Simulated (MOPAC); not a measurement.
**PM7- (COSMO dmf) run of C4H14GeSSi2 (SMILES C=C(C)[SiH](S[SiH3])[GeH2][CH3])**

We compute a geometry optimisation of C4H14GeSSi2. 

The results are computed with MOPAC 23.2.5.

6 further runs of the same task are left out: 6 set aside as unsound or not needed.

### 1 The system as given

The species is C4H14GeSSi2 (22 atoms), meant as a singlet with charge 0. As SMILES, `C=C(C)[SiH](S[SiH3])[GeH2][CH3]`. The shape comes from a force field and isn't a relaxed structure. This is one conformer, not always the lowest. The run starts from this shape.

Some bond lengths: C1–C2 1.339 Å, C2–C3 1.503 Å, C2–Si4 1.856 Å, Si4–S5 2.155 Å, S5–Si6 2.151 Å, Si4–Ge7 2.318 Å, Ge7–C8 1.943 Å, C1–H9 1.086 Å, C1–H10 1.086 Å, C3–H11 1.111 Å, C3–H12 1.110 Å, C3–H13 1.110 Å, Si4–H14 1.470 Å, Si6–H15 1.470 Å, Si6–H16 1.469 Å, Si6–H17 1.470 Å. Some angles: C1–C2–C3 121.1°, C1–C2–Si4 119.5°, C3–C2–Si4 119.4°, C2–Si4–S5 110.9°, C2–Si4–Ge7 111.7°, S5–Si4–Ge7 110.5°, Si4–S5–Si6 94.8°, Si4–Ge7–C8 108.9°, C2–C1–H9 121.1°, C2–C1–H10 120.9°.

### 2 A structure relaxation at PM7- (COSMO dmf)

Contents of mol.mop:

```
PM7- CHARGE=0 LBFGS CYCLES=200 EPS=37.2 THREADS=1 AUX(PRECISION=6)
C4H14GeSSi2

C     0.000000  0    0.000000  0    0.000000  0   0   0   0
C     1.338889  1    0.000000  0    0.000000  0   1   0   0
C     1.502673  1  121.135630  1    0.000000  0   2   1   0
Si    1.856476  1  119.474790  1  179.633930  1   2   1   3
S     2.154551  1  110.861940  1  -58.061440  1   4   2   1
Si    2.150691  1   94.779150  1  -59.007740  1   5   4   2
Ge    2.317642  1  111.749650  1  178.164020  1   4   2   1
C     1.943134  1  108.919930  1  166.497140  1   7   4   2
H     1.085581  1  121.074000  1    0.120730  1   1   2   3
H     1.085866  1  118.041990  1  179.885920  1   1   9   2
H     1.111070  1  111.902000  1   -0.724360  1   3   2   1
H     1.109965  1  108.396490  1  120.879100  1   3  11   2
H     1.109940  1  109.065490  1 -117.815830  1   3  12  11
H     1.470003  1  108.124890  1   59.934460  1   4   2   1
H     1.470133  1  109.021970  1  177.620050  1   6   5   4
H     1.469390  1  108.626740  1 -120.029600  1   6  15   5
H     1.470188  1  110.101420  1  118.970550  1   6  16  15
H     1.549502  1  109.375090  1  120.019950  1   7   8   4
H     1.549556  1  109.344700  1  170.439710  1   7  18  16
H     1.109189  1  109.473470  1  -60.355030  1   8   7  18
H     1.109484  1  109.540110  1 -119.871380  1   8  20   7
H     1.109272  1  109.589510  1 -120.123740  1   8  20  21
```

Command:

```console
$ mopac mol.mop
```

mol.out:

```text
MOPAC v23.2.5
PM7- CALCULATION RESULTS
[...]
           Empirical Formula: C4 H14 Si2 S Ge  =    22 atoms
      MOLECULAR POINT GROUP   :   C1
[...]
 CYCLE:     1 TIME:   0.047 TIME LEFT:  2.00D  GRAD.:    55.888 HEAT: -26.20602
[...]
 CYCLE:    72 TIME:   0.023 TIME LEFT:  2.00D  GRAD.:    16.182 HEAT: -33.90689
[...]
     HERBERTS TEST WAS SATISFIED IN BFGS
     SCF FIELD WAS ACHIEVED
[...]
          FINAL HEAT OF FORMATION =        -34.92206 KCAL/MOL =    -146.11391 KJ/MOL
          VAN DER WAALS AREA      =        222.67 SQUARE ANGSTROMS
          DIELECTRIC ENERGY       =         -0.42780 EV
          COSMO AREA              =        222.67 SQUARE ANGSTROMS
          COSMO VOLUME            =        255.42 CUBIC ANGSTROMS
          GRADIENT NORM           =          4.57117          =       0.97458 PER ATOM
          IONIZATION POTENTIAL    =          9.779660 EV
          HOMO LUMO ENERGIES (EV) =         -9.780 -1.596
          NO. OF FILLED LEVELS    =         24
          MOLECULAR WEIGHT        =        222.9756         POINT GROUP:  C1
[...]
                             CARTESIAN COORDINATES
   1    C        0.000000000     0.000000000     0.000000000
   2    C        1.338055945     0.000000000     0.000000000
   3    C        2.095213097     1.292371088     0.000000000
   4   Si        2.258817016    -1.586742632     0.050615444
   5    S        2.219528046    -2.440162098     1.989716461
   6   Si        3.852447826    -1.736348360     3.177305092
   7   Ge        4.486857404    -1.198808675    -0.616338010
   8    C        5.554108310    -2.801953320    -0.604384936
   9    H       -0.588385600     0.915953655     0.010290700
  10    H       -0.650327891    -0.869322670    -0.018212973
  11    H        1.416571462     2.164086210     0.035518148
  12    H        2.708953435     1.442177649    -0.905897805
  13    H        2.769051272     1.411362372     0.865625623
[...]
              NET ATOMIC CHARGES AND DIPOLE CONTRIBUTIONS
  ATOM NO.   TYPE          CHARGE      No. of ELECS.   s-Pop       p-Pop       d-Pop
    1          C          -0.304477        4.3045     1.09905     3.20543
    2          C          -0.070997        4.0710     1.08604     2.98495
    3          C          -0.457895        4.4579     1.04769     3.41020
    4         Si           0.081230        3.9188     0.82294     2.91829     0.17755
    5          S          -0.546003        6.5460     1.86017     4.61738     0.06846
    6         Si           0.085978        3.9140     0.90950     2.87862     0.12590
    7         Ge          -0.144245        4.1442     1.00698     3.13726
    8          C          -0.622724        4.6227     1.03900     3.58372
    9          H           0.160852        0.8391     0.83915
   10          H           0.159950        0.8401     0.84005
   11          H           0.165537        0.8345     0.83446
   12          H           0.171440        0.8286     0.82856
[...]
 DIPOLE           X         Y         Z       TOTAL
 POINT-CHG.     3.181     3.663    -1.300     5.023
 HYBRID        -0.756    -0.260    -0.010     0.799
 SUM            2.425     3.403    -1.310     4.379
[...]
 * JOB ENDED NORMALLY *
[...]
```

It took 2.1 s on 1 thread of Arm Neoverse N1, shared host.

Steps, from the record of the run:

```csv
step,energy from the first frame kept (eV)
0,0.0000
3,-0.2188
6,-0.3284
9,-0.3446
12,-0.3479
15,-0.3509
18,-0.3502
21,-0.3558
24,-0.3589
27,-0.3652
30,-0.3654
33,-0.3686
36,-0.3716
39,-0.3735
42,-0.3751
45,-0.3753
48,-0.3694
51,-0.2600
54,0.3653
57,-0.2805
60,0.5174
63,0.3095
66,-0.0026
69,-0.1338
71,-0.3339
```

After the run. Some bond lengths: C1–C2 1.338 Å, C2–C3 1.498 Å, C2–Si4 1.835 Å, Si4–S5 2.119 Å, S5–Si6 2.138 Å, Si4–Ge7 2.358 Å, Ge7–C8 1.926 Å, C1–H9 1.089 Å, C1–H10 1.086 Å, C3–H11 1.105 Å, C3–H12 1.104 Å, C3–H13 1.103 Å, Si4–H14 1.464 Å, Si6–H15 1.465 Å, Si6–H16 1.460 Å, Si6–H17 1.461 Å. Some angles: C1–C2–C3 120.4°, C1–C2–Si4 120.1°, C3–C2–Si4 119.5°, C2–Si4–S5 111.4°, C2–Si4–Ge7 108.9°, S5–Si4–Ge7 110.0°, Si4–S5–Si6 111.2°, Si4–Ge7–C8 112.6°, C2–C1–H9 122.7°, C2–C1–H10 126.8°.

### 3 Summary of results

Level: PM7- (COSMO dmf).

```
         quantity           value
    dipole moment          4.38 D
      HOMO energy        -9.78 eV
      LUMO energy        -1.60 eV
    HOMO–LUMO gap         8.18 eV
heat of formation  -34.9 kcal/mol
```

At the final geometry: Some bond lengths: C1–C2 1.338 Å, C2–C3 1.498 Å, C2–Si4 1.835 Å, Si4–S5 2.119 Å, S5–Si6 2.138 Å, Si4–Ge7 2.358 Å, Ge7–C8 1.926 Å, C1–H9 1.089 Å, C1–H10 1.086 Å, C3–H11 1.105 Å, C3–H12 1.104 Å, C3–H13 1.103 Å, Si4–H14 1.464 Å, Si6–H15 1.465 Å, Si6–H16 1.460 Å, Si6–H17 1.461 Å. Some angles: C1–C2–C3 120.4°, C1–C2–Si4 120.1°, C3–C2–Si4 119.5°, C2–Si4–S5 111.4°, C2–Si4–Ge7 108.9°, S5–Si4–Ge7 110.0°, Si4–S5–Si6 111.2°, Si4–Ge7–C8 112.6°, C2–C1–H9 122.7°, C2–C1–H10 126.8°. The optimisation stopped short of its gradient threshold. 
